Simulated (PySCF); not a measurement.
# C2H6BF3Se: the cost of one run

Programs: PySCF 2.14.0, with routines of our own; each step states its level. All values are computed. Atoms count from 0.

### Step 1. The system as given

13 atoms, charge 0, multiplicity 1; geometry from: GFN2-xTB.

### Step 2. Geometry optimisation at PBE0-D3(BJ)/def2-SVP

What the job is given:

```
{"job": {"xc": "PBE0", "basis": "def2-SVP", "d3": "d3bj", "grid": 1, "maxiter": 30, "shake": 0.01, "kind": "geom"}, "charge": 0, "multiplicity": 1}
C      0.020550     1.707780    -0.025860
Se     0.252670     0.129030     1.056860
C      1.532710    -0.766680    -0.103360
B     -1.563330    -0.995610     0.226600
F     -1.413580    -2.242500     0.680430
F     -1.386470    -0.826270    -1.087330
F     -2.603000    -0.302320     0.740850
H     -0.709000     2.367800     0.475860
H     -0.385220     1.446080    -0.985000
H      0.946270     2.253250    -0.116050
H      1.089890    -0.945360    -1.057520
H      1.812790    -1.710080     0.382240
H      2.411540    -0.132030    -0.198030
```

Started as:

```bash
$ OMP_NUM_THREADS=1 python heavy_run.py task.json out
```

One launch serves the whole session: the jobs run in the order shown.

Q: Estimate the wall time and peak memory of this first job on 1 thread of Arm Neoverse V1, shared host.

About 2.9 min, with a peak of 0.57 GiB.
